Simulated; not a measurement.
# Mn2V9Cu5: random occupations of a lattice

The task, for Mn2V9Cu5: place the elements on a lattice in several ways and compare the relaxed cells.

All numbers below are computed with an electronic-structure code (DFT PBE, scalar-relativistic, plane waves, PAW).

## 1. Starting point

The cell holds 16 atoms (Cu5Mn2V9): a = 6.428 Å, b = 6.428 Å, c = 6.428 Å, α = 109.47°, β = 109.47°, γ = 109.47°.

The sites of an ideal fcc lattice, at a guessed lattice constant, take 5 Cu, 2 Mn, 9 V (sublattices apart by semicolons), with a shake of 0.02 Å. Warren-Cowley parameters of the first shell (negative: unlike neighbours preferred): Cu-Mn -0.07, Cu-V -0.01, Mn-V -0.04. In a cell this small the draw can fall short of the order aimed at.

Structure file:

```cif
data_structure
_symmetry_space_group_name_H-M 'P 1'
_symmetry_Int_Tables_number 1
_cell_length_a 6.4284
_cell_length_b 6.4284
_cell_length_c 6.4284
_cell_angle_alpha 109.471
_cell_angle_beta 109.471
_cell_angle_gamma 109.471
_cell_volume 204.50
loop_
_atom_site_label
_atom_site_type_symbol
_atom_site_fract_x
_atom_site_fract_y
_atom_site_fract_z
_atom_site_occupancy
V1 V 0.24784 0.99964 0.74334 1
V2 V 0.00454 0.25393 0.75586 1
V3 V 0.75700 0.50116 0.75273 1
V4 V 0.49906 0.74911 0.74881 1
V5 V 0.98987 0.49559 0.49149 1
V6 V 0.49751 0.25097 0.25589 1
V7 V 0.75271 0.25251 0.99957 1
V8 V 0.50047 0.49890 0.00039 1
V9 V 0.24713 0.74906 0.99674 1
Mn1 Mn 0.25166 0.25657 0.49711 1
Mn2 Mn 0.75200 0.00007 0.24744 1
Cu1 Cu 0.49857 0.99222 0.50365 1
Cu2 Cu 0.74414 0.74534 0.49762 1
Cu3 Cu 0.00157 0.99645 0.99284 1
Cu4 Cu 0.24216 0.49501 0.24221 1
Cu5 Cu 0.00195 0.74989 0.25566 1
```

## 2. Relaxing on a coarse mesh

Cell and atoms move without symmetry, on a coarse mesh with loose thresholds.

Input file input.yaml:

```yaml
crystal:
  lattice:
    - [-3.71145706, 3.71145706, -3.71145706]
    - [3.71145706, 3.71145706, 3.71145706]
    - [3.71145706, -3.71145706, -3.71145706]
  atoms:
    - { symbol: V, position: [0.2478442988, 0.9996423135, 0.7433381292] }
    - { symbol: V, position: [0.0045361581, 0.2539337905, 0.7558555505] }
    - { symbol: V, position: [0.756998501, 0.5011645965, 0.7527322438] }
    - { symbol: V, position: [0.4990601781, 0.7491108087, 0.7488086026] }
    - { symbol: V, position: [0.9898669378, 0.4955921792, 0.4914901069] }
    - { symbol: V, position: [0.4975111908, 0.250967651, 0.2558900226] }
    - { symbol: V, position: [0.752711704, 0.2525062765, 0.9995731811] }
    - { symbol: V, position: [0.5004740092, 0.4988965513, 0.0003943089] }
    - { symbol: V, position: [0.2471253915, 0.7490623036, 0.9967421504] }
    - { symbol: Mn, position: [0.2516633248, 0.2565672712, 0.4971062175], spin: 4.0 }
    - { symbol: Mn, position: [0.751997905, 6.72038e-05, 0.2474412077], spin: 4.0 }
    - { symbol: Cu, position: [0.4985687125, 0.9922185719, 0.5036511151] }
    - { symbol: Cu, position: [0.7441449896, 0.745339048, 0.4976156895] }
    - { symbol: Cu, position: [0.0015671233, 0.9964547394, 0.9928365236] }
    - { symbol: Cu, position: [0.242164226, 0.4950132388, 0.2422099538] }
    - { symbol: Cu, position: [0.0019509902, 0.7498855404, 0.2556625989] }
  symmetry: { detect: false }
basis:
  ecutwfc: 420
kpoints:
  mp_grid: { grid: [3, 3, 3], shift: [0.0, 0.0, 0.0] }
hamiltonian:
  xc: pbe
scf:
  occupations: { method: gaussian, width: 0.1 }
  lower_state_search: "off"
output:
  forces: true
  stress: true
  eigenvalues: true
  populations: true
magnetization:
  spin_polarized: true
relax:
  adjacent_minimum: "off"
  f_tol: 0.04
  max_steps: 50
  cell: { stress_tol: 0.3 }
```

Started as:

```console
$ dft run input.yaml --threads 4 --pin off --max-ram 9216MiB --backend cpu --events-out ev --progress --plain --runs-dir out
```

Log:

```text
Warning: RAYON_NUM_THREADS=4 ignored (pool sized by the plan → 4); use --threads N
Engine: dft, x86_64-unknown-linux-gnu
Pseudopotentials: kind: paw
Pseudopotential: V, paw, valence charge 13, recommended cutoff 420 eV (normal), V.paw
Pseudopotential: Mn, paw, valence charge 15, recommended cutoff 420 eV (normal), Mn.paw
Pseudopotential: Cu, paw, valence charge 19, recommended cutoff 420 eV (normal), Cu.paw
Functional definition: PBE
  parameter kappa = 0.804
  parameter beta = 0.06672455060314922
  exchange = pbe_x(kappa = kappa, mu = beta*pi^2/3)
  correlation = pbe_c(beta = beta)
Crystal: 16 atoms, lattice volume = 204.500 Å³
Basis set: ecut = 420 eV, 3997 PW (Γ), exchange–correlation on 90×90×90 points (8 copies of the dense FFT grid, shifted against one another)
Bands: 150, of which v1, the nominal top of the filled ones, is band 121 counted from 1 (120 counted from 0)
Symmetry: 1 space group operations
k-points: 14 of 27 (time reversal used)
Non-local potential: V, projectors of the file, l = 0: 3, l = 1: 2, l = 2: 3, l = 3: 1
Non-local potential: Mn, projectors of the file, l = 0: 3, l = 1: 2, l = 2: 3, l = 3: 1
Non-local potential: Cu, projectors of the file, l = 0: 3, l = 1: 2, l = 2: 3, l = 3: 1
PAW form: soft (Blöchl's): semilocal exchange-correlation on the pseudo side does not see the compensation charge
PAW one-centre angular grid: V, 590 points (default); XC on 64 Gauss nodes
PAW one-centre angular grid: Mn, 590 points (default); XC on 64 Gauss nodes
PAW one-centre angular grid: Cu, 590 points (default); XC on 64 Gauss nodes
Initial density: superposition of atomic densities (chi_scale 0.1, normalization cell)
Starting moments: Σ|m| = 8 μB on 2 of 16 sites
Initial wavefunctions: pseudopotential atomic-orbital guess
Functional: x = pbe(κ = 0.804, μ = 0.2195149727645171), c = pbe(β = 0.06672455060314922)
SCF iter   1: F=—  HF=-67183.598280 eV  |F-HF|=—  |Δ(HF+E_count)|=         —  Δρ=4.62e-1 (↑4.61e-1 ↓4.62e-1)  dr2=1.83e3  dr2_m=4.91e0  M=3.484 μB ∫|m|=5.783 μB  β_m=0.30  ethr=3.10e-3  ⟨swp⟩=3.3  Hψ=11293  notcnv=0
preconditioner: auto → Kerker (q_TF=auto, 2.806 Å⁻¹)  [metal: Δε(μ)=0.012 eV  Ē_g=3.734 eV  σ=0.100 eV  W_gap=0.07  n_scr=78 (ndim 8)  ℏωp=27.7 eV  f_vac=0.000  D(μ)=22.15/eV (n_scr^D=320)]
spin=Collinear: Kerker preconditioning applied to the charge; magnetization (m = ρ↑ − ρ↓) channel mixes plain (no charge-response kernel on spin).
SCF iter   2: F=—  HF=-67236.061466 eV  |F-HF|=—  |Δ(HF+E_count)|=    5.25e1  Δρ=2.52e-1 (↑2.52e-1 ↓2.29e-1)  dr2=2.77e2  dr2_m=3.64e0  M=5.023 μB ∫|m|=6.641 μB  β_m=0.30  ethr=3.10e-3  ⟨swp⟩=4.0  Hψ=10714  notcnv=0  defer=458
SCF iter   3: F=—  HF=-67145.468132 eV  |F-HF|=—  |Δ(HF+E_count)|=    9.06e1  Δρ=1.24e-1 (↑1.24e-1 ↓1.17e-1)  dr2=7.38e1  dr2_m=1.53e0  M=5.100 μB ∫|m|=7.167 μB  β_m=0.30  ethr=3.10e-3  ⟨swp⟩=3.8  Hψ=10442  notcnv=0  defer=530
SCF iter   4: F=—  HF=-67132.414228 eV  |F-HF|=—  |Δ(HF+E_count)|=    1.31e1  Δρ=5.59e-2 (↑5.59e-2 ↓1.75e-2)  dr2=1.17e1  dr2_m=1.40e0  M=5.237 μB ∫|m|=7.611 μB  β_m=0.30  ethr=3.10e-3  ⟨swp⟩=3.6  Hψ=10199  notcnv=0  defer=532
SCF iter   5: F=—  HF=-67134.322524 eV  |F-HF|=—  |Δ(HF+E_count)|=    1.91e0  Δρ=6.30e-2 (↑5.42e-2 ↓6.30e-2)  dr2=2.28e1  dr2_m=8.58e-1  M=4.989 μB ∫|m|=7.827 μB  β_m=0.30  ethr=3.10e-3  ⟨swp⟩=2.1  Hψ=6556  notcnv=0  defer=529
SCF iter   6: F=—  HF=-67132.164829 eV  |F-HF|=—  |Δ(HF+E_count)|=    2.16e0  Δρ=3.24e-2 (↑3.24e-2 ↓3.13e-2)  dr2=3.42e0  dr2_m=7.68e-1  M=4.936 μB ∫|m|=8.032 μB  β_m=0.30  ethr=3.10e-3  ⟨swp⟩=4.1  Hψ=7729  notcnv=0  defer=526
SCF iter   7: F=—  HF=-67131.916725 eV  |F-HF|=—  |Δ(HF+E_count)|=   2.48e-1  Δρ=2.33e-2 (↑2.33e-2 ↓2.30e-2)  dr2=6.86e-1  dr2_m=7.97e-1  M=4.740 μB ∫|m|=8.174 μB  β_m=0.30  ethr=1.41e-3  ⟨swp⟩=2.2  Hψ=5072  notcnv=0  defer=519
SCF iter   8: F=—  HF=-67132.273114 eV  |F-HF|=—  |Δ(HF+E_count)|=   3.56e-1  Δρ=2.89e-2 (↑2.43e-2 ↓2.89e-2)  dr2=2.37e0  dr2_m=6.63e-1  M=4.356 μB ∫|m|=8.044 μB  β_m=0.30  ethr=2.83e-4  ⟨swp⟩=3.5  Hψ=7511  notcnv=0  defer=519
[... 42 lines left out ...]
SCF iter  48: F=-67132.239989 eV  HF=-67132.239989 eV  |F-HF|=8.03e-8  |Δ(HF+E_count)|=   4.99e-9  Δρ=4.37e-6 (↑2.36e-6 ↓4.37e-6)  dr2=9.03e-8  dr2_m=7.49e-9  M=1.812 μB ∫|m|=6.660 μB  ethr=3.63e-11  ⟨swp⟩=2.0  Hψ=11055  notcnv=0
SCF 1 converged in 48 iterations: F = -67132.239989 eV  dr2 = 9.03e-8
relax step   1: F+E_penalty+E_count = -67132.23998940 eV  Δ(F+E_penalty+E_count) = +0.000e0 eV  max|allowed force component| = 7.262e-1 eV/Å  Δτ_max = 0.0000 Å  P = +2.316 GPa  Ω = 204.500 Å³  (48 SCF iters, dr2 threshold 1.00e-7 eV, accepted)
[... 35 lines left out ...]
relax step   2: F+E_penalty+E_count = -67132.44631086 eV  Δ(F+E_penalty+E_count) = -2.063e-1 eV  max|allowed force component| = 3.196e-1 eV/Å  Δτ_max = 0.0468 Å  P = -0.003 GPa  Ω = 206.548 Å³  energy of the carried Pulay correction = -1.030e-3 eV  (26 SCF iters, dr2 threshold 1.60e-6 eV, accepted)
[... 175 lines left out ...]
relax step   5: F+E_penalty+E_count = -67133.03378581 eV  Δ(F+E_penalty+E_count) = -1.130e-1 eV  max|allowed force component| = 8.324e-1 eV/Å  Δτ_max = 0.1673 Å  P = +1.480 GPa  Ω = 203.682 Å³  energy of the carried Pulay correction = +4.145e-4 eV  (48 SCF iters, dr2 threshold 1.60e-6 eV, accepted)
[... 4 lines left out ...]
spin=Collinear: Kerker preconditioning applied to the charge; magnetization (m = ρ↑ − ρ↓) channel mixes plain (no charge-response kernel on spin).
[... 59 lines left out ...]
Step cancelled. What follows is not a result of the run: it is the report of the last solve that finished, which converged after 48 SCF iterations.
Magnetization: -0.0002 μB (120.9999 up, 121.0001 down)
Absolute magnetization: 0.0006 μB (∫|ρ↑−ρ↓|, with the PAW one-centre terms)
Spin contamination: 0.0000 ħ² per cell (⟨S²⟩ above its minimum at these occupations)
Per-site moments (μB) at R_I (Å): [(-9.821162403985253e-5, 0.9927369213388408), (2.559017546870961e-5, 0.9607213911988653), (5.613107123399761e-5, 1.030327118815715), (2.4586686145283055e-5, 0.9216027191922246), (-7.487949495100882e-5, 0.9996447367775828), (2.538588923221945e-5, 0.9732285098205581), (-2.9224725633211206e-5, 0.9375113067334429), (-3.016774334615966e-5, 1.006858368971135), (-7.55372978276214e-5, 0.9992925410379729), (3.3512318335165296e-5, 0.9216027191922246), (3.038533419770132e-5, 0.9375113067334429), (-1.1163975457892303e-6, 1.0289451871287918), (-2.3912015394950694e-6, 1.0419792053536572), (-8.241372356059648e-7, 1.026175492913796), (-8.996905072501897e-7, 1.0462296276579357), (-1.041126144905383e-6, 1.006858368971135)]
Free energy (F): -67133.033786 eV
Harris-Foulkes:  -67133.033786 eV  (|F-HF|=5.74e-8)
Internal energy: -67132.943350 eV  (E = F + TS)
E sigma→0 (E₀):  -67132.988568 eV
Entropy (-TS):   -0.090436 eV (-5.652 meV/atom)
Fermi energy:    17.098716 eV
--- Per-component energies (eV) ---
  E_band       = -3500.518597
  E_kinetic    = 5144.137677
  E_local      = -33917.001409  (includes V_loc(G=0)·N_el)
  E_nonlocal   = 1987.033794
  E_hartree    = 15117.672150
  E_xc         = -1856.599629
  E_vxc        = -2367.267069  (∫ρ·V_xc dr)
  E_paw        = -20898.922350  (= ΣΔE_a)
  E_vpaw       = -4582.745855  (= ΣTr[D̂ρ^β])
  E_aug_tail   = 0.005513  (compensation charges beyond the density's cutoff)
  E_ewald      = -32709.269096
  E_smearing   = -0.090436  (= −TS)
  E_closure    = 0.000000  (closes the sum)
  Σ components = -67133.033786   (vs F -67133.033786, Δ=0.00e0)
--- Forces (eV/Å), atoms counted from 1 ---
  atom   1  V     -0.18426050    -0.61254786    -0.65770210
  atom   2  V      0.70682294    -0.17427122    -0.11146332
  atom   3  V     -0.09697056     0.46373251     0.11246901
  atom   4  V      0.68050060     0.58551373    -0.07667886
  atom   5  V      0.22767937    -0.22815068    -0.49415697
  atom   6  V     -0.62467865     0.83235741    -0.21478188
  atom   7  V      0.15650615     0.20597903     0.41182657
  atom   8  V     -0.00800415    -0.11994915     0.66077721
  atom   9  V     -0.52580955    -0.17606696     0.36270776
  atom  10  Mn     0.40583708    -0.25187856    -0.49219616
  atom  11  Mn     0.06101704    -0.27661966     0.64872340
  atom  12  Cu     0.02850629    -0.12086137    -0.21866119
  atom  13  Cu    -0.14672652    -0.10409197    -0.20105356
  atom  14  Cu    -0.30370682     0.07141501     0.22299481
  atom  15  Cu    -0.08282503    -0.07790630     0.23153608
  atom  16  Cu    -0.29393524    -0.01666302    -0.18431471
  max |Σ_I F_I| component: 4.76e-5 eV/Å
--- Stress (GPa, compression-positive) ---
        1.281191       0.229819       1.462164
        0.229819       1.705410      -0.054107
        1.462164      -0.054107       1.210894
  P = ⅓ Tr σ = 1.3992 GPa (13.992 kbar)
--- Band table (eV; the first three rows and the last of 28) ---
[... 4 lines left out ...]
End of that report.
Error: SIGTERM received: cancelled by the caller after 50 completed SCF iterations
```

Run time: 12 min. Hardware: 4 threads of Intel Xeon Platinum 8488C (Sapphire Rapids), shared host.

Step by step:

```csv
step,energy from step 1 (eV/cell),largest force component (eV/Å),pressure (GPa),volume (Å³)
1,0.0000,0.7262,2.32,204.50
2,-0.2063,0.3196,0.00,206.55
3,-0.3496,0.4013,-0.54,206.19
4,-0.6808,0.6598,-0.86,205.56
5,-0.7938,0.8324,1.48,203.68
```

Step 1 is the start. The run was stopped at its time limit after 5 steps, before it met its thresholds.

| input's cell | before | last step | change |
| --- | --- | --- | --- |
| a (Å) | 6.428 | 6.409 | -0.3 % |
| b (Å) | 6.428 | 6.388 | -0.6 % |
| c (Å) | 6.428 | 6.528 | +1.5 % |
| α (°) | 109.47 | 105.30 | -4.17° |
| β (°) | 109.47 | 106.63 | -2.84° |
| γ (°) | 109.47 | 116.57 | +7.10° |
| volume (Å³/atom) | 12.78 | 12.73 | -0.4 % |

The atom that moved most is V4, by 0.36 Å, apart from the change of the cell.

## 3. Cell: elements placed on the fcc lattice with unlike neighbours

The sites of an ideal fcc lattice, at a guessed lattice constant, take 5 Cu, 2 Mn, 9 V (sublattices apart by semicolons), with a shake of 0.02 Å. Warren-Cowley parameters of the first shell (negative: unlike neighbours preferred): Cu-Mn -0.33, Cu-V -0.13, Mn-V -0.04. In a cell this small the draw can fall short of the order aimed at.

The cell holds 9 V, 2 Mn, 5 Cu: a = 6.428 Å, b = 6.428 Å, c = 6.428 Å, α = 109.47°, β = 109.47°, γ = 109.47°.

(Continued in part 2 of 3.)
